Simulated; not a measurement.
# BaHPb3: from a guess to a relaxed structure

Aim: relax a trial structure of BaHPb3 and see where it ends.

Method: DFT PBE, scalar-relativistic, plane waves, PAW.

**1. The structure to begin with**

Symmetry: Pm-3m, No. 221, cubic system. The conventional cell has a = 4.972 Å, b = 4.972 Å, c = 4.972 Å, α = 90.00°, β = 90.00°, γ = 90.00°. Ba (site symmetry m-3m) has 12 Pb at 3.52 Å as nearest neighbours. H (site symmetry m-3m) has 6 Pb at 2.49 Å as nearest neighbours. Around Pb (site symmetry 4/mmm) lie 2 H at 2.49 Å.

Coordinates:

```
Ba H Pb
1.0
     4.97242    0.00000    0.00000
     0.00000    4.97242    0.00000
     0.00000    0.00000    4.97242
Ba H Pb
1 1 3
Direct
  0.00000 0.00000 0.00000
  0.50000 0.50000 0.50000
  0.00000 0.50000 0.50000
  0.50000 0.00000 0.50000
  0.50000 0.50000 0.00000
```

A structure generator made this guess: species swapped into a database cell of EuBPd3 (Pm-3m, No. 221), with Ba on the Eu sites, H on the B sites and Pb on the Pd sites. Its size is a rough estimate.

**2. The guess as it stands, on a coarse mesh**

Contents of input.yaml:

```yaml
crystal:
  lattice:
    - [4.97241973, 0.0, 0.0]
    - [0.0, 4.97241973, 0.0]
    - [0.0, 0.0, 4.97241973]
  atoms:
    - { symbol: Ba, position: [0.0, 0.0, 0.0] }
    - { symbol: H, position: [0.5, 0.5, 0.5] }
    - { symbol: Pb, position: [0.0, 0.5, 0.5] }
    - { symbol: Pb, position: [0.5, 0.0, 0.5] }
    - { symbol: Pb, position: [0.5, 0.5, 0.0] }
basis:
  ecutwfc: 420
kpoints:
  mp_grid: { grid: [4, 4, 4] }
hamiltonian:
  xc: pbe
scf:
  occupations: { method: gaussian, width: 0.1 }
  lower_state_search: "off"
output:
  forces: true
  stress: true
  eigenvalues: true
```

Launch:

```
$ dft run input.yaml --threads 1 --pin off --max-ram 2048MiB --backend cpu --events-out ev --progress --plain --runs-dir out
```

Standard output, cut to the lines that bear on the results:

```text
[...]
SCF converged after 7 iterations
Free energy (F): -41684.700027 eV
[...]
E sigma→0 (E₀):  -41684.683515 eV
Entropy (-TS):   -0.033023 eV (-6.605 meV/atom)
Fermi energy:    11.415622 eV
[...]
--- Forces (eV/Å), atoms counted from 1 ---
  atom   1  Ba    -0.00000000     0.00000000     0.00000000
  atom   2  H      0.00000000     0.00000000     0.00000000
  atom   3  Pb     0.00000000    -0.00000000     0.00000000
  atom   4  Pb     0.00000000    -0.00000000     0.00000000
  atom   5  Pb     0.00000000     0.00000000     0.00000000
[...]
--- Stress (GPa, compression-positive) ---
        5.954711       0.000000       0.000000
        0.000000       5.954711       0.000000
        0.000000       0.000000       5.954711
  P = ⅓ Tr σ = 5.9547 GPa (59.547 kbar)
--- Band table (eV; the first three rows and the last of 10) ---
[...]
```

Run time: 2.6 s. Hardware: 1 thread of Arm Neoverse V2, shared host; peak memory 0.37 GiB.

Read-out: pressure 6.0 GPa, largest force 0.00 eV/Å, gap on this mesh none (metal). A cheap, loose relaxation comes first.

**3. Coarse relaxation**

Edit input.yaml of step 2 so:

```diff
@@ -24 +24,6 @@
   eigenvalues: true
+relax:
+  adjacent_minimum: "off"
+  f_tol: 0.04
+  max_steps: 70
+  cell: { stress_tol: 0.4 }
```

Launch:

```
$ dft run input.yaml --threads 1 --pin off --max-ram 2048MiB --backend cpu --events-out ev --progress --plain --runs-dir out
```

Standard output, cut to the lines that bear on the results:

```text
Warning: RAYON_NUM_THREADS=1 ignored (pool sized by the plan → 1); use --threads N
[...]
Pseudopotentials: kind: paw
Pseudopotential: Ba, paw, valence charge 10, recommended cutoff 420 eV (normal), Ba.paw
Pseudopotential: H, paw, valence charge 1, recommended cutoff 420 eV (normal), H.paw
Pseudopotential: Pb, paw, valence charge 14, recommended cutoff 420 eV (normal), Pb.paw
Functional definition: PBE
[...]
Crystal: 5 atoms, lattice volume = 122.943 Å³
Basis set: ecut = 420 eV, 2469 PW (Γ), exchange–correlation on 72×72×72 points (8 copies of the dense FFT grid, shifted against one another)
Bands: 32, of which v1, the nominal top of the filled ones, is band 27 counted from 1 (26 counted from 0)
Symmetry: 48 space group operations
Space group: Pm-3m (ITA 221), of the structure as read, at distance tolerance 5.0e-5 Å
k-points: 10 of 64
[...]
--- Stress (GPa, compression-positive) ---
        0.195684      -0.000000      -0.000000
       -0.000000       0.195684      -0.000000
       -0.000000      -0.000000       0.195684
  P = ⅓ Tr σ = 0.1957 GPa (1.957 kbar)
--- Band table (eV; the first three rows and the last of 10) ---
[...]
--- Relaxed structure (2 steps of the walk, 2 accepted, 1 SCFs on fresh bases) ---
  F+E_penalty+E_count = -41685.02715931 eV   max|allowed force component| = 9.782e-30 eV/Å   (the final SCF, on the basis selected at the relaxed cell)
  cell:  # Å, volume = 141.8141 Å³
    - [5.214825191837501, 2.6963019221421302e-33, -1.79753461476142e-33]
    - [2.6963019221421302e-33, 5.214825191837501, 0.0]
    - [-7.703719777548943e-34, 0.0, 5.214825191837501]
  atoms:
    - { symbol: Ba, position: [-1.0328599482555407e-34, 6.971804650724898e-35, -3.615009818894392e-35] }
    - { symbol: H, position: [0.5, 0.5, 0.5] }
    - { symbol: Pb, position: [-2.065719896511081e-34, 0.5, 0.5] }
    - { symbol: Pb, position: [0.5, 8.262879586044313e-35, 0.5] }
    - { symbol: Pb, position: [0.5, 0.5, 1.3168964340258139e-34] }
```

Run time: 8.6 s. Hardware: 1 thread of Arm Neoverse V2, shared host; peak memory 0.39 GiB.

The steps of the relaxation:

| step | energy from step 1 (eV/cell) | largest force component (eV/Å) | pressure (GPa) | volume (Å³) |
| --- | --- | --- | --- | --- |
| 1 | 0.0000 | 0.0000 | 5.95 | 122.94 |
| 2 | -0.3232 | 0.0000 | 0.19 | 141.81 |
| 3 | -0.3271 | 0.0000 | 0.20 | 141.81 |

Step 1 is the start. Step 3 repeats the geometry before it on a plane-wave basis chosen anew for that cell, so its energy need not be comparable with the rows above.

|  | before | after | change |
| --- | --- | --- | --- |
| a (Å) | 4.972 | 5.215 | +4.9 % |
| b (Å) | 4.972 | 5.215 | +4.9 % |
| c (Å) | 4.972 | 5.215 | +4.9 % |
| volume (Å³/atom) | 24.59 | 28.36 | +15.3 % |
| shortest distance (Å) | 2.486 | 2.607 | +4.9 % |
| space group (0.01 Å) | Pm-3m | Pm-3m | same |

The run keeps the 48 symmetry operations of the start, so it could not have lowered the symmetry.

**4. Relaxation on the finer mesh**

The end of the coarse run is made exact in the group found at a tolerance of 0.06 Å and reduced to its primitive cell.

Contents of input.yaml:

```yaml
crystal:
  lattice:
    - [5.2148251918, 0.0, 0.0]
    - [0.0, 5.2148251918, 0.0]
    - [0.0, 0.0, 5.2148251918]
  atoms:
    - { symbol: Ba, position: [0.0, 0.0, 0.0] }
    - { symbol: H, position: [0.5, 0.5, 0.5] }
    - { symbol: Pb, position: [0.0, 0.5, 0.5] }
    - { symbol: Pb, position: [0.5, 0.0, 0.5] }
    - { symbol: Pb, position: [0.5, 0.5, 0.0] }
basis:
  ecutwfc: 420
kpoints:
  mp_grid: { grid: [8, 8, 8] }
hamiltonian:
  xc: pbe
scf:
  occupations: { method: gaussian, width: 0.1 }
output:
  forces: true
  stress: true
  eigenvalues: true
relax:
  adjacent_minimum: "off"
  f_tol: 0.01
  max_steps: 80
  cell: { stress_tol: 0.05 }
```

Launch:

```
$ dft run input.yaml --threads 1 --pin off --max-ram 2048MiB --backend cpu --events-out ev --progress --plain --runs-dir out
```

Standard output, cut to the lines that bear on the results:

```text
Warning: RAYON_NUM_THREADS=1 ignored (pool sized by the plan → 1); use --threads N
[...]
Pseudopotentials: kind: paw
Pseudopotential: Ba, paw, valence charge 10, recommended cutoff 420 eV (normal), Ba.paw
Pseudopotential: H, paw, valence charge 1, recommended cutoff 420 eV (normal), H.paw
Pseudopotential: Pb, paw, valence charge 14, recommended cutoff 420 eV (normal), Pb.paw
Functional definition: PBE
[...]
Crystal: 5 atoms, lattice volume = 141.814 Å³
Basis set: ecut = 420 eV, 2777 PW (Γ), exchange–correlation on 72×72×72 points (8 copies of the dense FFT grid, shifted against one another)
Bands: 32, of which v1, the nominal top of the filled ones, is band 27 counted from 1 (26 counted from 0)
Symmetry: 48 space group operations
Space group: Pm-3m (ITA 221), of the structure as read, at distance tolerance 5.2e-5 Å
k-points: 35 of 512
[...]
--- Stress (GPa, compression-positive) ---
        0.033175       0.000000      -0.000000
        0.000000       0.033175       0.000000
       -0.000000       0.000000       0.033175
  P = ⅓ Tr σ = 0.0332 GPa (0.332 kbar)
--- Band table (eV; the first three rows and the last of 35) ---
[...]
--- Relaxed structure (2 steps of the walk, 2 accepted, 1 SCFs on fresh bases) ---
  F+E_penalty+E_count = -41685.26993328 eV   max|allowed force component| = 1.114e-29 eV/Å   (the final SCF, on the basis selected at the relaxed cell)
  cell:  # Å, volume = 140.4880 Å³
    - [5.198520817453972, -2.0864241064195054e-34, 6.419766481290786e-35]
    - [-2.0864241064195054e-34, 5.198520817453972, 0.0]
    - [-1.2839532962581572e-34, 0.0, 5.198520817453972]
  atoms:
    - { symbol: Ba, position: [5.539773262435465e-36, -1.356090329867015e-36, -1.2695313726414608e-36] }
    - { symbol: H, position: [0.5, 0.5, 0.5] }
    - { symbol: Pb, position: [4.000947356203397e-36, 0.5, 0.5] }
    - { symbol: Pb, position: [0.5, -4.905007576114748e-37, 0.5] }
    - { symbol: Pb, position: [0.5, 0.5, 1.0387074867066478e-36] }
```

Run time: 26 s. Hardware: 1 thread of Arm Neoverse V2, shared host; peak memory 0.45 GiB.

The steps of the relaxation:

```csv
step,energy from step 1 (eV/cell),largest force component (eV/Å),pressure (GPa),volume (Å³)
1,0.0000,0.0000,-0.27,141.81
2,-0.0012,0.0000,0.03,140.49
3,-0.0010,0.0000,0.03,140.49
```

Step 1 is the start. Step 3 repeats the geometry before it on a plane-wave basis chosen anew for that cell, so its energy need not be comparable with the rows above.

|  | before | after | change |
| --- | --- | --- | --- |
| a (Å) | 5.215 | 5.199 | -0.3 % |
| b (Å) | 5.215 | 5.199 | -0.3 % |
| c (Å) | 5.215 | 5.199 | -0.3 % |
| volume (Å³/atom) | 28.36 | 28.10 | -0.9 % |
| shortest distance (Å) | 2.607 | 2.599 | -0.3 % |
| space group (0.01 Å) | Pm-3m | Pm-3m | same |

Forces and stress were held to the start's 48 operations: a distortion of lower symmetry was not tested.

**5. Results**

| quantity | value |
| --- | --- |
| symmetry at the end (tolerance 0.05 Å) | space group Pm-3m (No. 221) |
| conventional cell | a = 5.199 Å, b = 5.199 Å, c = 5.199 Å, α = 90.00°, β = 90.00°, γ = 90.00° |
| volume | 28.10 Å³/atom |
| energy over the elements (uncorrected; H, N, O, F and Cl as molecules) | -0.12 eV/atom |
| gap on the mesh | none (metal) |

What this shows: The space group Pm-3m (No. 221) is kept, and the volume per atom grows by 14.3 % from the first guess. A negative formation energy is needed for stability but isn't enough; other structures and compounds were not set against it here. No finished test with a distortion of lower symmetry is shown, so the end may be a saddle point. Spin-orbit coupling is left out for Pb.
